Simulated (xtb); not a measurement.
# One shape, several levels: triplet CH6GeO

We compute a comparison of 3 runs (GFN2-xTB, GFN0-xTB, GFN1-xTB) of triplet CH6GeO. 

The results are computed with xtb 6.7.1.

1 further run of the same task is left out (set aside as unsound or not needed).

### 1 Starting point

CH6GeO: 9 atoms, total charge 0, spin state triplet. As SMILES of the parent species, `C[O][GeH3]`. Geometry: relaxed at PBE0-D4/def2-TZVP. That shape belongs to the parent species and isn't relaxed for this state.

Bond lengths: C1–O2 1.406 Å, O2–Ge3 1.779 Å, C1–H4 1.093 Å, C1–H5 1.099 Å, C1–H6 1.099 Å, Ge3–H7 1.542 Å, Ge3–H8 1.531 Å, Ge3–H9 1.542 Å. Some angles: C1–O2–Ge3 117.8°, O2–C1–H4 108.1°, O2–C1–H5 112.2°, O2–C1–H6 112.2°, O2–Ge3–H7 108.9°, O2–Ge3–H8 104.9°, O2–Ge3–H9 108.9°, H4–C1–H5 108.0°, H4–C1–H6 108.0°, H5–C1–H6 108.1°.

### 2 Energy and gradient at GFN2-xTB (run 1)

File coord:

```
$coord angs
    -0.4616000     0.9395000    -0.8796000  C
    -0.6573000    -0.3836000    -0.4473000  O
     0.4095000    -1.0044000     0.8343000  Ge
    -1.1944000     1.1526000    -1.6615000  H
     0.5409000     1.0945000    -1.3015000  H
    -0.6077000     1.6668000    -0.0692000  H
     1.8702000    -0.9390000     0.3451000  H
    -0.0541000    -2.4440000     1.0703000  H
     0.2429000    -0.1286000     2.0922000  H
$end
```

Launch:

```
$ xtb coord --gfn2 --chrg 0 --uhf 2 --grad > run.log
```

Log:

```text
* xtb version 6.7.1
[...]
          :  # basis functions                  24          :
[...]
          :  # electrons                        20          :
[...]
          :  Hamiltonian                  GFN2-xTB          :
[...]
          :  net charge                          0          :
          :  unpaired electrons                  2          :
[...]
   *** convergence criteria satisfied after 18 iterations ***
[...]
         ::                     SUMMARY                     ::
         :::::::::::::::::::::::::::::::::::::::::::::::::::::
         :: total energy             -10.886343626818 Eh    ::
         :: gradient norm              0.166724135045 Eh/a0 ::
         :: HOMO-LUMO gap              0.662335258935 eV    ::
         ::.................................................::
         :: SCC energy               -10.959150838432 Eh    ::
         :: -> isotropic ES            0.016791180425 Eh    ::
         :: -> anisotropic ES          0.002432533628 Eh    ::
         :: -> anisotropic XC          0.006269592239 Eh    ::
         :: -> dispersion             -0.003444764535 Eh    ::
         :: repulsion energy           0.072807211614 Eh    ::
         :: add. restraining           0.000000000000 Eh    ::
         :: total charge              -0.000000000005 e     ::
         :::::::::::::::::::::::::::::::::::::::::::::::::::::
[...]
        11        1.0000           -0.0967143              -2.6317 (HOMO)
        12        0.0000           -0.0723740              -1.9694 (LUMO)
[...]
     #   Z          covCN         q      C6AA      α(0)
     1   6 C        3.723     0.049    19.863     6.365
     2   8 O        1.629    -0.293    18.898     5.868
     3  32 Ge       3.662     0.007   172.052    23.560
     4   1 H        0.924     0.032     2.559     2.502
     5   1 H        0.923     0.046     2.373     2.409
     6   1 H        0.923     0.046     2.373     2.409
     7   1 H        0.926     0.053     2.277     2.360
     8   1 H        0.930     0.007     2.945     2.683
     9   1 H        0.926     0.054     2.276     2.359
[...]
molecular dipole:
                 x           y           z       tot (Debye)
 q only:        0.462       0.456       0.219
   full:       -0.049       1.187      -0.596       3.378
molecular quadrupole (traceless):
[...]
          | TOTAL ENERGY              -10.886343626818 Eh   |
          | GRADIENT NORM               0.166724135045 Eh/α |
          | HOMO-LUMO GAP               0.662335258935 eV   |
           -------------------------------------------------
[...]
```

Standard error:

```text
normal termination of xtb
```

It took 0.034 s on 1 thread of Intel Xeon Platinum 8375C at 2.90GHz (Ice Lake), shared host.

### 3 Energy and gradient at GFN0-xTB (run 2)

File start.xyz:

```xyz
9

C     -0.46160000     0.93950000    -0.87960000
O     -0.65730000    -0.38360000    -0.44730000
Ge     0.40950000    -1.00440000     0.83430000
H     -1.19440000     1.15260000    -1.66150000
H      0.54090000     1.09450000    -1.30150000
H     -0.60770000     1.66680000    -0.06920000
H      1.87020000    -0.93900000     0.34510000
H     -0.05410000    -2.44400000     1.07030000
H      0.24290000    -0.12860000     2.09220000
```

Launch:

```
$ xtb start.xyz --grad --gfn 0 -u 2 --json > out.txt
```

Log:

```text
* xtb version 6.7.1
[...]
          :  # basis functions                  30          :
[...]
          :  # electrons                        20          :
[...]
 Zeroth order Hamiltonian       ...        0 min,  0.000 sec (  9.836%)
[...]
         ::                     SUMMARY                     ::
         :::::::::::::::::::::::::::::::::::::::::::::::::::::
         :: total energy             -10.551387641657 Eh    ::
         :: gradient norm              0.127881840579 Eh/a0 ::
         :: HOMO-LUMO gap              0.462483787546 eV    ::
         ::.................................................::
         :: H0 energy                -10.510673750277 Eh    ::
         :: repulsion energy           0.085109225778 Eh    ::
         :: electrostat energy        -0.111771752114 Eh    ::
         :: -> Gsolv                   0.000000000000 Eh    ::
         ::    -> Gsasa                0.000000000000 Eh    ::
         ::    -> Gshift               0.000000000000 Eh    ::
         :: dispersion energy         -0.001600973857 Eh    ::
         :: short-range corr.         -0.012450391187 Eh    ::
         :: add. restraining           0.000000000000 Eh    ::
         :: total charge               0.000000000000 e     ::
         :::::::::::::::::::::::::::::::::::::::::::::::::::::
[...]
        11        0.9999           -0.1757740              -4.7831 (HOMO)
        12        0.0001           -0.1587780              -4.3206 (LUMO)
[...]
     #   Z          covCN         q      C6AA      α(0)
     1   6 C        3.723    -0.020    23.526     7.008
     2   8 O        1.629    -0.508    22.909     6.474
     3  32 Ge       3.662     0.673   173.180    23.482
     4   1 H        0.924     0.087     1.908     2.160
     5   1 H        0.923     0.054     2.268     2.355
     6   1 H        0.923     0.054     2.268     2.355
     7   1 H        0.926    -0.117     6.209     3.897
     8   1 H        0.930    -0.106     5.782     3.760
     9   1 H        0.926    -0.117     6.209     3.897
[...]
          | TOTAL ENERGY              -10.551387641657 Eh   |
          | GRADIENT NORM               0.127881840579 Eh/α |
          | HOMO-LUMO GAP               0.462483787546 eV   |
           -------------------------------------------------
[...]
```

Standard error:

```text
normal termination of xtb
```

Wall time 0.03 s (1 thread of Intel Xeon Platinum 8375C at 2.90GHz (Ice Lake), shared host).

### 4 Energy and gradient at GFN1-xTB (run 3)

File .CHRG:

```
0
```

File .UHF:

```
2
```

start.xyz is that of step 3.

Launch:

```
$ xtb start.xyz --gfn 1 --grad > out.txt
```

Log:

```text
* xtb version 6.7.1
[...]
          :  # basis functions                  30          :
[...]
          :  # electrons                        20          :
[...]
          :  Hamiltonian                  GFN1-xTB          :
[...]
          :  net charge                          0          :
          :  unpaired electrons                  2          :
[...]
   *** convergence criteria satisfied after 18 iterations ***
[...]
         ::                     SUMMARY                     ::
         :::::::::::::::::::::::::::::::::::::::::::::::::::::
         :: total energy             -11.452619923887 Eh    ::
         :: gradient norm              0.053714264114 Eh/a0 ::
         :: HOMO-LUMO gap              0.077394100343 eV    ::
         ::.................................................::
         :: SCC energy               -11.527572078861 Eh    ::
         :: -> electrostatic           0.037252918029 Eh    ::
         :: repulsion energy           0.077012189580 Eh    ::
         :: dispersion energy         -0.002060034606 Eh    ::
         :: halogen bond corr.         0.000000000000 Eh    ::
         :: add. restraining           0.000000000000 Eh    ::
         :: total charge               0.000000000000 e     ::
         :::::::::::::::::::::::::::::::::::::::::::::::::::::
[...]
        11        0.8171           -0.1711696              -4.6578 (HOMO)
        12        0.1829           -0.1683254              -4.5804 (LUMO)
[...]
     #   Z sym  total        # sym  WBO       # sym  WBO       # sym  WBO
 ---------------------------------------------------------------------------
     1   6 C    3.880 --     2 O    1.015     4 H    0.986     5 H    0.906
                             6 H    0.905
     2   8 O    2.171 --     1 C    1.015     3 Ge   0.938
     3  32 Ge   3.525 --     2 O    0.938     8 H    0.838     7 H    0.754
                             9 H    0.754     6 H    0.104     5 H    0.104
     4   1 H    1.023 --     1 C    0.986
     5   1 H    1.085 --     1 C    0.906     3 Ge   0.104
     6   1 H    1.085 --     1 C    0.905     3 Ge   0.104
     7   1 H    0.904 --     3 Ge   0.754
     8   1 H    0.890 --     3 Ge   0.838
     9   1 H    0.904 --     3 Ge   0.754
 ---------------------------------------------------------------------------
[...]
          | TOTAL ENERGY              -11.452619923887 Eh   |
          | GRADIENT NORM               0.053714264114 Eh/α |
          | HOMO-LUMO GAP               0.077394100343 eV   |
           -------------------------------------------------
[...]
```

Standard error:

```text
normal termination of xtb
```

It took 0.034 s on 1 thread of Intel Xeon Platinum 8375C at 2.90GHz (Ice Lake), shared host.

### 5 The series

```csv
run,level,energy (Eh),dipole moment (D),HOMO energy (eV),LUMO energy (eV),wall time
1,GFN2-xTB,-10.886344,3.38,-2.63,-1.97,0.034 s
2,GFN0-xTB,-10.551388,6.27,-4.78,-4.32,0.03 s
3,GFN1-xTB,-11.452620,1.74,-4.66,-4.58,0.034 s
```

### 6 Outcome

| quantity | value |
| --- | --- |
| run 3: total energy | -11.45262 Eh |
| run 3: dipole moment | 1.74 D |
| run 3: HOMO energy (partly filled) | -4.66 eV |
| run 3: LUMO energy | -4.58 eV |
| run 3: dispersion energy | -5.41 kJ/mol |
| run 3: largest force on an atom | 1.489 eV/Å |

What this shows: The dipole moment (its size) runs from 1.74 D (GFN1-xTB) to 6.27 D (GFN0-xTB). Force-field and semi-empirical energies have zeros of their own, so their totals don't compare. All runs together took 0.098 s, the longest 0.034 s.
